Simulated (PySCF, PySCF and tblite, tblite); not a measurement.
# C₅H₁₁BO₂: a path driven as rotation about a bond, and NMR exchange, part 2 of 2

PySCF and tblite. Atoms count from 0. The steps go on from the part before.

## 8. Shieldings, end: PBE0/pcSseg-1

The job: settings as JSON, then the geometry in Å.

```
{"job": {"kind": "nmr", "xc": "PBE0", "basis": "pcSseg-1", "pop": false}, "charge": 0, "multiplicity": 1}
C      1.785942    -1.812053    -0.240918
C      1.474817    -0.566435     0.072066
C      0.437156    -0.164517     1.070757
B     -0.796637     0.581788     0.327185
O     -1.807387    -0.081153    -0.279852
C     -1.906286    -1.481365    -0.355162
O     -0.916058     1.927029     0.226767
C     -0.006276     2.856716     0.756658
H      1.312739    -2.653572     0.239442
H      2.531862    -2.045221    -0.981793
H      1.975338     0.253192    -0.429179
H      0.089200    -1.050408     1.604475
H      0.893886     0.505428     1.802250
H     -2.032268    -1.920730     0.638849
H     -2.784320    -1.710436    -0.960237
H     -1.018403    -1.914109    -0.822896
H      1.013838     2.660810     0.415322
H     -0.021626     2.841868     1.850834
H     -0.315492     3.843847     0.410736
```

Standard output:

```text
coarse grid: 15512 points
cycle   1  E = -371.8335771892  dE =  9.472e-01  |g| = 8.121e-01  |ddm| = 3.666e+00
cycle   2  E = -371.7141277247  dE =  1.194e-01  |g| = 1.162e+00  |ddm| = 1.443e+00
cycle   3  E = -371.9593807172  dE = -2.453e-01  |g| = 1.081e-01  |ddm| = 9.143e-01
cycle   4  E = -371.9616008096  dE = -2.220e-03  |g| = 3.680e-02  |ddm| = 9.696e-02
cycle   5  E = -371.9619191321  dE = -3.183e-04  |g| = 9.435e-03  |ddm| = 3.280e-02
cycle   6  E = -371.9619345600  dE = -1.543e-05  |g| = 4.703e-03  |ddm| = 9.578e-03
cycle   7  E = -371.9619400142  dE = -5.454e-06  |g| = 4.494e-04  |ddm| = 3.591e-03
final grid: 148760 points
cycle   8  E = -372.0293000567  dE = -5.188e-05  |g| = 1.316e-02  |ddm| = 3.264e-02
cycle   9  E = -372.0292716331  dE =  2.842e-05  |g| = 1.832e-02  |ddm| = 1.839e-02
cycle  10  E = -372.0293344021  dE = -6.277e-05  |g| = 1.715e-03  |ddm| = 1.105e-02
cycle  11  E = -372.0293350295  dE = -6.274e-07  |g| = 2.041e-04  |ddm| = 1.380e-03
cycle  12  E = -372.0293350351  dE = -5.633e-09  |g| = 1.363e-04  |ddm| = 2.771e-04
cycle  13  E = -372.0293350397  dE = -4.528e-09  |g| = 3.847e-05  |ddm| = 1.362e-04
cycle  14  E = -372.0293350400  dE = -3.557e-10  |g| = 6.612e-06  |ddm| = 3.332e-05
converged SCF energy = -372.0293350400

GIAO shielding tensors (ppm)
atom      isotropic    diamagn.    paramagn.     s11        s22        s33       span
  0 C       65.273     254.779    -189.506    -46.763     87.632    154.949    201.711
  1 C       45.144     258.299    -213.154    -75.477     47.406    163.505    238.982
  2 C      163.202     256.180     -92.978    143.953    157.665    187.988     44.035
  3 B       73.839     196.538    -122.699     65.848     68.751     86.918     21.070
  4 O      217.359     394.154    -176.795     39.108    287.732    325.238    286.129
  5 C      133.143     246.217    -113.074    107.200    111.605    180.624     73.424
  6 O      227.367     394.548    -167.181     62.820    290.735    328.546    265.725
  7 C      132.046     244.436    -112.391    106.726    108.728    180.684     73.958
  8 H       26.327      32.223      -5.896     22.729     25.984     30.268      7.539
  9 H       26.394      29.964      -3.570     23.392     25.383     30.408      7.016
 10 H       25.603      33.590      -7.987     23.088     24.545     29.176      6.087
 11 H       29.888      34.762      -4.874     28.006     28.555     33.103      5.097
 12 H       29.730      33.419      -3.689     26.303     28.388     34.498      8.195
 13 H       27.959      30.517      -2.557     24.806     25.861     33.212      8.407
 14 H       27.851      28.507      -0.656     23.496     26.226     33.833     10.337
 15 H       27.605      32.380      -4.775     22.884     28.014     31.917      9.032
 16 H       27.858      31.037      -3.179     23.773     26.740     33.062      9.289
 17 H       27.853      28.953      -1.100     24.330     25.694     33.535      9.205
 18 H       27.700      27.548       0.152     23.555     25.879     33.666     10.111
```

Wall time 33 s (1 thread of Arm Neoverse V1, shared host); peak memory 0.88 GiB.

In short: HOMO -7.14 eV, LUMO 0.22 eV; dipole 1.75 D.

## 9. Kinetics and line shapes

The job: settings as JSON, then the geometry in Å.

```
{"job": {"smiles": "C=CCB(OC)OC", "charge": 0, "mult": 1, "motion": "rotation", "what": "boronate", "atoms": [3, 4], "drives": [{"terms": [["t", [2, 3, 4, 5], 0.5], ["t", [6, 3, 4, 5], 0.5]], "by": 180, "n": 12}], "study": "path", "level": {"kind": "nmr", "xc": "PBE0", "basis": "pcSseg-1"}, "fields": [100, 250, 600], "first": 4, "seed": 684, "kind": "path"}, "charge": 0, "multiplicity": 1}
C      2.588232    -1.396816    -0.058275
C      1.954388    -0.342654     0.422472
C      0.777034    -0.407390     1.343089
B     -0.598307    -0.080456     0.567106
O     -1.441410    -1.119299     0.381870
C     -2.671925    -0.979716    -0.295129
O     -0.974530     1.135528     0.093338
C     -0.214863     2.312839     0.175427
H      2.295403    -2.399065     0.206645
H      3.422080    -1.303943    -0.733557
H      2.270696     0.652214     0.133628
H      0.707827    -1.405731     1.772257
H      0.924773     0.303074     2.160418
H     -3.352617    -0.344008     0.275917
H     -2.523437    -0.531867    -1.279921
H     -3.099510    -1.977000    -0.400450
H      0.462374     2.382096    -0.680495
H      0.371613     2.355366     1.096307
H     -0.907624     3.156080     0.149295
```

Standard output:

```text
stationary points (kcal/mol above the start)
  n  kind          group   xTB      DFT    lowest mode
  0  minimum      C1       0.00     0.00      15.9
  1  saddle       C1      11.44    10.96    -181.0
  2  minimum      C1       2.73     2.85      41.2

GFN2-xTB energies: T/K, barrier G, reaction G (kcal/mol), k forward, k back (1/s)
 150.00    11.03     3.06   0.000266       7.71
 200.00    11.14     3.13       2.77   7.31e+03
 250.00    11.27     3.19        731   4.52e+05
 298.15    11.40     3.25   2.72e+04   6.51e+06
 350.00    11.55     3.30   4.45e+05   5.08e+07
 400.00    11.71     3.34   3.34e+06   2.23e+08
 500.00    12.04     3.42    5.7e+07   1.77e+09

PBE0/pcSseg-1 + D3(BJ) energies: T/K, barrier G, reaction G (kcal/mol), k forward, k back (1/s)
 150.00    10.55     3.18    0.00133       57.2
 200.00    10.66     3.25       9.28   3.28e+04
 250.00    10.79     3.31   1.92e+03    1.5e+06
 298.15    10.92     3.36   6.12e+04   1.78e+07
 350.00    11.07     3.41   8.87e+05    1.2e+08
 400.00    11.23     3.46   6.11e+06   4.73e+08
 500.00    11.56     3.53   9.25e+07   3.23e+09
```

Barriers by level (kcal/mol; entropies in cal/(mol K)). Zero-point and thermal terms come from xTB in every row. ΔG‡ leaves symmetry out; the rate counts one path; effective ΔG‡, where given, is the barrier that would give that rate by Eyring's equation alone:

| level | ΔE‡ | with zero-point | ΔH‡ | ΔS‡ | ΔG‡ (298 K) | ΔE of reaction | k at 298 K (1/s) | effective ΔG‡ |
| --- | --- | --- | --- | --- | --- | --- | --- | --- |
| GFN2-xTB | 11.44 | 10.81 | 10.41 | -3.3 | 11.40 | 2.73 | 2.7e+04 | 11.40 |
| PBE0/pcSseg-1 + D3(BJ) | 10.96 | 10.33 | 9.93 | -3.3 | 10.92 | 2.84 | 6.1e+04 | 10.92 |

Sites that the driver pairs across this motion, and where their lines would merge (no couplings; faster rotations or exchange between molecules can average them sooner):

| nucleus | sites: shielding (ppm) | proton frequency (MHz) | spread (Hz) | coalescence (K) | lines at 298 K |
| --- | --- | --- | --- | --- | --- |
| 17O | O4: 230.2; O4 (end): 217.4 | 600 | 1042 | not given | – |
| 13C | C2: 160.1; C2 (end): 163.2 | 600 | 469 | not given | – |
| 13C | C0: 66.9; C0 (end): 65.3 | 600 | 249 | not given | – |
| 17O | O6: 229.7; O6 (end): 227.4 | 600 | 187 | not given | – |
| 1H | H9: 26.56; H9 (end): 26.39 | 600 | 99 | not given | – |
| 1H | H13, H14, H15: 27.97; H13, H14, H15 (end): 27.80 | 600 | 99 | not given | – |
| 13C | C7: 131.5; C7 (end): 132.0 | 600 | 86 | not given | – |
| 1H | H16, H17, H18: 27.67; H16, H17, H18 (end): 27.80 | 600 | 82 | not given | – |

A dash: the driver gave no coalescence for this row (it judged the minor form too scarce).

Rows that set an atom against itself at the end compare its shielding in the two forms.

Lines of quadrupolar nuclei are broad, so their coalescence could hardly be seen.

## 10. Shieldings, start: PBE0/STO-3G

The job: settings as JSON, then the geometry in Å.

```
{"job": {"kind": "nmr", "xc": "PBE0", "basis": "STO-3G", "pop": false}, "charge": 0, "multiplicity": 1}
C      2.588232    -1.396816    -0.058275
C      1.954388    -0.342654     0.422472
C      0.777034    -0.407390     1.343089
B     -0.598307    -0.080456     0.567106
O     -1.441410    -1.119299     0.381870
C     -2.671925    -0.979716    -0.295129
O     -0.974530     1.135528     0.093338
C     -0.214863     2.312839     0.175427
H      2.295403    -2.399065     0.206645
H      3.422080    -1.303943    -0.733557
H      2.270696     0.652214     0.133628
H      0.707827    -1.405731     1.772257
H      0.924773     0.303074     2.160418
H     -3.352617    -0.344008     0.275917
H     -2.523437    -0.531867    -1.279921
H     -3.099510    -1.977000    -0.400450
H      0.462374     2.382096    -0.680495
H      0.371613     2.355366     1.096307
H     -0.907624     3.156080     0.149295
```

Standard output:

```text
coarse grid: 15512 points
cycle   1  E = -367.3018008008  dE =  1.105e+00  |g| = 5.949e-01  |ddm| = 5.408e+00
cycle   2  E = -367.2885288256  dE =  1.327e-02  |g| = 6.818e-01  |ddm| = 1.570e+00
cycle   3  E = -367.4187709080  dE = -1.302e-01  |g| = 6.321e-02  |ddm| = 8.178e-01
cycle   4  E = -367.4197602322  dE = -9.893e-04  |g| = 3.429e-02  |ddm| = 1.211e-01
cycle   5  E = -367.4200864261  dE = -3.262e-04  |g| = 9.899e-03  |ddm| = 4.915e-02
cycle   6  E = -367.4201155990  dE = -2.917e-05  |g| = 1.977e-03  |ddm| = 1.345e-02
cycle   7  E = -367.4201167367  dE = -1.138e-06  |g| = 4.889e-04  |ddm| = 2.911e-03
final grid: 148760 points
cycle   8  E = -367.3796279942  dE = -8.621e-06  |g| = 8.005e-03  |ddm| = 2.198e-02
cycle   9  E = -367.3796264179  dE =  1.576e-06  |g| = 8.376e-03  |ddm| = 1.931e-02
cycle  10  E = -367.3796465070  dE = -2.009e-05  |g| = 8.303e-04  |ddm| = 1.021e-02
cycle  11  E = -367.3796467093  dE = -2.023e-07  |g| = 2.006e-04  |ddm| = 1.177e-03
cycle  12  E = -367.3796467215  dE = -1.222e-08  |g| = 2.600e-05  |ddm| = 2.623e-04
cycle  13  E = -367.3796467217  dE = -1.693e-10  |g| = 1.278e-05  |ddm| = 4.711e-05
converged SCF energy = -367.3796467217

GIAO shielding tensors (ppm)
atom      isotropic    diamagn.    paramagn.     s11        s22        s33       span
  0 C      134.770     253.460    -118.690     46.007    146.175    212.126    166.119
  1 C      124.486     254.226    -129.740     34.011    126.631    212.815    178.804
  2 C      213.674     246.855     -33.181    198.948    210.874    231.200     32.252
  3 B      108.354     206.200     -97.847     98.946    107.704    118.410     19.464
  4 O      304.328     379.711     -75.383    177.159    315.492    420.333    243.174
  5 C      187.686     246.050     -58.363    166.022    168.156    228.881     62.859
  6 O      301.342     380.496     -79.154    133.917    339.810    430.299    296.382
  7 C      186.865     247.449     -60.584    164.886    168.039    227.670     62.784
  8 H       28.083      32.484      -4.402     24.745     26.471     33.031      8.286
  9 H       28.044      30.869      -2.824     25.075     26.565     32.492      7.417
 10 H       27.736      34.221      -6.484     25.185     27.012     31.011      5.826
 11 H       31.120      32.983      -1.863     26.703     29.162     37.496     10.793
 12 H       31.853      32.330      -0.477     27.686     29.266     38.607     10.921
 13 H       30.304      29.944       0.360     26.200     28.310     36.403     10.203
 14 H       30.264      32.021      -1.757     25.983     28.988     35.822      9.839
 15 H       30.303      29.176       1.128     25.847     27.665     37.398     11.551
 16 H       30.445      32.690      -2.245     26.383     28.418     36.533     10.150
 17 H       30.423      32.451      -2.029     26.390     30.266     34.612      8.222
 18 H       30.293      29.668       0.624     25.958     27.463     37.457     11.499
```

Wall time 6.1 s (1 thread of Arm Neoverse V1, shared host); peak memory 0.45 GiB.

This run: HOMO -4.87 eV, LUMO 3.95 eV; dipole 1.75 D.

The input is unsound on purpose (minimal basis), so these values are not to be used.

## 11. Single-point energy, saddle of leg 1: PBE0/STO-3G

The job: settings as JSON, then the geometry in Å.

```
{"job": {"kind": "sp", "xc": "PBE0", "basis": "STO-3G", "pop": false}, "charge": 0, "multiplicity": 1}
C      1.987626    -1.646468    -0.457606
C      1.634942    -0.460432     0.006642
C      0.626455    -0.233115     1.086482
B     -0.749983     0.336570     0.439955
O     -1.860626    -0.465269     0.377593
C     -2.234704    -1.328797    -0.660392
O     -0.917078     1.596514     0.006359
C      0.008660     2.650772     0.070018
H      1.575801    -2.556861    -0.053495
H      2.704922    -1.758932    -1.252863
H      2.067538     0.434462    -0.424294
H      0.427555    -1.170940     1.603988
H      1.032122     0.473076     1.814385
H     -3.157010    -1.825114    -0.355496
H     -2.412641    -0.774931    -1.588831
H     -1.460780    -2.083337    -0.843576
H      0.497863     2.761245    -0.901517
H      0.769497     2.484638     0.835795
H     -0.540160     3.566920     0.296853
```

Standard output:

```text
coarse grid: 15512 points
cycle   1  E = -367.2661219938  dE =  1.120e+00  |g| = 6.249e-01  |ddm| = 5.409e+00
cycle   2  E = -367.2371297482  dE =  2.899e-02  |g| = 7.538e-01  |ddm| = 1.714e+00
cycle   3  E = -367.3948385048  dE = -1.577e-01  |g| = 6.604e-02  |ddm| = 9.207e-01
cycle   4  E = -367.3959788750  dE = -1.140e-03  |g| = 3.275e-02  |ddm| = 1.241e-01
cycle   5  E = -367.3962640384  dE = -2.852e-04  |g| = 1.128e-02  |ddm| = 4.921e-02
cycle   6  E = -367.3963016967  dE = -3.766e-05  |g| = 2.419e-03  |ddm| = 1.556e-02
cycle   7  E = -367.3963034266  dE = -1.730e-06  |g| = 5.124e-04  |ddm| = 3.461e-03
final grid: 148760 points
cycle   8  E = -367.3557951842  dE = -7.389e-06  |g| = 7.999e-03  |ddm| = 2.181e-02
cycle   9  E = -367.3557910547  dE =  4.129e-06  |g| = 8.891e-03  |ddm| = 2.014e-02
cycle  10  E = -367.3558136336  dE = -2.258e-05  |g| = 8.876e-04  |ddm| = 1.099e-02
cycle  11  E = -367.3558138671  dE = -2.334e-07  |g| = 1.734e-04  |ddm| = 1.253e-03
cycle  12  E = -367.3558138761  dE = -8.972e-09  |g| = 3.859e-05  |ddm| = 2.437e-04
cycle  13  E = -367.3558138764  dE = -3.727e-10  |g| = 1.617e-05  |ddm| = 6.344e-05
converged SCF energy = -367.3558138764
```

Run time: 3.2 s. Hardware: 1 thread of Arm Neoverse V1, shared host; peak memory 0.46 GiB.

This run: HOMO -3.96 eV, LUMO 3.60 eV; dipole 1.23 D.

The input is unsound on purpose (minimal basis), so these values are not to be used.

## 12. Shieldings, end: PBE0/STO-3G

The job: settings as JSON, then the geometry in Å.

```
{"job": {"kind": "nmr", "xc": "PBE0", "basis": "STO-3G", "pop": false}, "charge": 0, "multiplicity": 1}
C      1.785942    -1.812053    -0.240918
C      1.474817    -0.566435     0.072066
C      0.437156    -0.164517     1.070757
B     -0.796637     0.581788     0.327185
O     -1.807387    -0.081153    -0.279852
C     -1.906286    -1.481365    -0.355162
O     -0.916058     1.927029     0.226767
C     -0.006276     2.856716     0.756658
H      1.312739    -2.653572     0.239442
H      2.531862    -2.045221    -0.981793
H      1.975338     0.253192    -0.429179
H      0.089200    -1.050408     1.604475
H      0.893886     0.505428     1.802250
H     -2.032268    -1.920730     0.638849
H     -2.784320    -1.710436    -0.960237
H     -1.018403    -1.914109    -0.822896
H      1.013838     2.660810     0.415322
H     -0.021626     2.841868     1.850834
H     -0.315492     3.843847     0.410736
```

Standard output:

```text
coarse grid: 15512 points
cycle   1  E = -367.2891144745  dE =  1.119e+00  |g| = 6.203e-01  |ddm| = 5.407e+00
cycle   2  E = -367.2542141302  dE =  3.490e-02  |g| = 7.643e-01  |ddm| = 1.679e+00
cycle   3  E = -367.4150279565  dE = -1.608e-01  |g| = 5.864e-02  |ddm| = 9.057e-01
cycle   4  E = -367.4159123106  dE = -8.844e-04  |g| = 3.061e-02  |ddm| = 1.120e-01
cycle   5  E = -367.4161537059  dE = -2.414e-04  |g| = 1.214e-02  |ddm| = 4.720e-02
cycle   6  E = -367.4161980954  dE = -4.439e-05  |g| = 1.570e-03  |ddm| = 1.570e-02
cycle   7  E = -367.4161988602  dE = -7.648e-07  |g| = 1.655e-04  |ddm| = 2.198e-03
final grid: 148760 points
cycle   8  E = -367.3753834242  dE = -7.296e-06  |g| = 8.164e-03  |ddm| = 2.191e-02
cycle   9  E = -367.3753795943  dE =  3.830e-06  |g| = 8.989e-03  |ddm| = 2.012e-02
cycle  10  E = -367.3754024524  dE = -2.286e-05  |g| = 7.554e-04  |ddm| = 1.085e-02
cycle  11  E = -367.3754026163  dE = -1.639e-07  |g| = 2.182e-04  |ddm| = 1.099e-03
cycle  12  E = -367.3754026309  dE = -1.467e-08  |g| = 2.277e-05  |ddm| = 2.817e-04
cycle  13  E = -367.3754026311  dE = -1.588e-10  |g| = 6.493e-06  |ddm| = 3.807e-05
converged SCF energy = -367.3754026311

GIAO shielding tensors (ppm)
atom      isotropic    diamagn.    paramagn.     s11        s22        s33       span
  0 C      134.977     254.097    -119.120     46.666    146.375    211.888    165.222
  1 C      125.038     254.926    -129.889     36.298    124.961    213.854    177.556
  2 C      213.484     248.679     -35.195    199.577    210.216    230.659     31.082
  3 B      107.706     205.204     -97.498     96.557    107.141    119.421     22.863
  4 O      292.221     376.848     -84.627    104.490    344.488    427.685    323.195
  5 C      187.385     247.326     -59.940    165.890    169.598    226.667     60.777
  6 O      297.629     377.027     -79.398    116.369    348.054    428.465    312.096
  7 C      186.798     245.256     -58.458    165.123    168.521    226.751     61.628
  8 H       28.202      33.113      -4.911     24.896     27.077     32.634      7.738
  9 H       28.018      31.188      -3.170     25.191     26.545     32.317      7.126
 10 H       27.907      34.318      -6.411     25.100     27.949     30.673      5.573
 11 H       31.679      35.119      -3.440     28.789     29.116     37.134      8.345
 12 H       31.835      33.931      -2.096     27.130     30.017     38.358     11.228
 13 H       30.497      31.668      -1.171     26.830     28.855     35.806      8.976
 14 H       30.271      29.306       0.966     25.856     27.414     37.544     11.688
 15 H       30.563      33.950      -3.387     25.640     30.854     35.195      9.554
 16 H       30.404      32.435      -2.030     25.961     30.003     35.249      9.288
 17 H       30.410      30.134       0.275     26.588     28.581     36.060      9.472
 18 H       30.142      28.287       1.856     25.896     27.193     37.338     11.442
```

Run time: 6.3 s. Hardware: 1 thread of Arm Neoverse V1, shared host; peak memory 0.46 GiB.

This run: HOMO -4.63 eV, LUMO 3.78 eV; dipole 0.88 D.

The input is unsound on purpose (minimal basis), so these values are not to be used.

## 13. Second level: PBE0/STO-3G + D3(BJ)

Changed since step 9:

```diff
@@ -1,2 +1,2 @@
-{"job": {"smiles": "C=CCB(OC)OC", "charge": 0, "mult": 1, "motion": "rotation", "what": "boronate", "atoms": [3, 4], "drives": [{"terms": [["t", [2, 3, 4, 5], 0.5], ["t", [6, 3, 4, 5], 0.5]], "by": 180, "n": 12}], "study": "path", "level": {"kind": "nmr", "xc": "PBE0", "basis": "pcSseg-1"}, "fields": [100, 250, 600], "first": 4, "seed": 684, "kind": "path"}, "charge": 0, "multiplicity": 1}
+{"job": {"smiles": "C=CCB(OC)OC", "charge": 0, "mult": 1, "motion": "rotation", "what": "boronate", "atoms": [3, 4], "drives": [{"terms": [["t", [2, 3, 4, 5], 0.5], ["t", [6, 3, 4, 5], 0.5]], "by": 180, "n": 12}], "study": "path", "level": {"kind": "nmr", "xc": "PBE0", "basis": "STO-3G", "bad": "minimal basis"}, "fields": [100, 250, 600], "first": 4, "seed": 684, "kind": "pathvar"}, "charge": 0, "multiplicity": 1}
 C      2.588232    -1.396816    -0.058275
```

Standard output:

```text
stationary points (kcal/mol above the start)
  n  kind          group   xTB      DFT    lowest mode
  0  minimum      C1       0.00     0.00      15.9
  1  saddle       C1      11.44    14.81    -181.0
  2  minimum      C1       2.73     2.23      41.2

GFN2-xTB energies: T/K, barrier G, reaction G (kcal/mol), k forward, k back (1/s)
 150.00    11.03     3.06   0.000266       7.71
 200.00    11.14     3.13       2.77   7.31e+03
 250.00    11.27     3.19        731   4.52e+05
 298.15    11.40     3.25   2.72e+04   6.51e+06
 350.00    11.55     3.30   4.45e+05   5.08e+07
 400.00    11.71     3.34   3.34e+06   2.23e+08
 500.00    12.04     3.42    5.7e+07   1.77e+09

PBE0/pcSseg-1 + D3(BJ) energies: T/K, barrier G, reaction G (kcal/mol), k forward, k back (1/s)
 150.00    10.55     3.18    0.00133       57.2
 200.00    10.66     3.25       9.28   3.28e+04
 250.00    10.79     3.31   1.92e+03    1.5e+06
 298.15    10.92     3.36   6.12e+04   1.78e+07
 350.00    11.07     3.41   8.87e+05    1.2e+08
 400.00    11.23     3.46   6.11e+06   4.73e+08
 500.00    11.56     3.53   9.25e+07   3.23e+09

PBE0/STO-3G + D3(BJ) energies: T/K, barrier G, reaction G (kcal/mol), k forward, k back (1/s)
 150.00    14.41     2.57   3.21e-09   1.78e-05
 200.00    14.52     2.64   0.000567      0.433
 250.00    14.65     2.70      0.818        187
 298.15    14.78     2.75       91.3   9.49e+03
 350.00    14.93     2.80   3.47e+03   1.95e+05
 400.00    15.08     2.85   4.78e+04   1.72e+06
 500.00    15.41     2.92   1.91e+06   3.61e+07
```

This level is unsound on purpose: minimal basis. Its values are not to be used.

Barriers by level (kcal/mol; entropies in cal/(mol K)). Zero-point and thermal terms come from xTB in every row. ΔG‡ leaves symmetry out; the rate counts one path; effective ΔG‡, where given, is the barrier that would give that rate by Eyring's equation alone:

```
                 level    ΔE‡  with zero-point    ΔH‡   ΔS‡  ΔG‡ (298 K)  ΔE of reaction  k at 298 K (1/s)  effective ΔG‡
              GFN2-xTB  11.44            10.81  10.41  -3.3        11.40            2.73           2.7e+04          11.40
PBE0/pcSseg-1 + D3(BJ)  10.96            10.33   9.93  -3.3        10.92            2.84           6.1e+04          10.92
  PBE0/STO-3G + D3(BJ)  14.81            14.19  13.78  -3.3        14.78            2.23                91          14.78
```

## 14. What came out

What follows sums up all 2 parts.

```
                        quantity                               value
barrier (PBE0/pcSseg-1 + D3(BJ))  ΔE‡ 11.0, ΔG‡(298 K) 10.9 kcal/mol
              barrier (GFN2-xTB)                   ΔE‡ 11.4 kcal/mol
                   rate at 298 K                         6.1e+04 s⁻¹
                 end of the path         2.8 kcal/mol from the start
```

The barrier is 11.0 kcal/mol at the DFT level (xTB: 11.4); with thermal terms and the count of paths the DFT value gives a rate of 6.1e+04 s⁻¹ at 298 K. An error of 1.4 kcal/mol changes that rate tenfold.
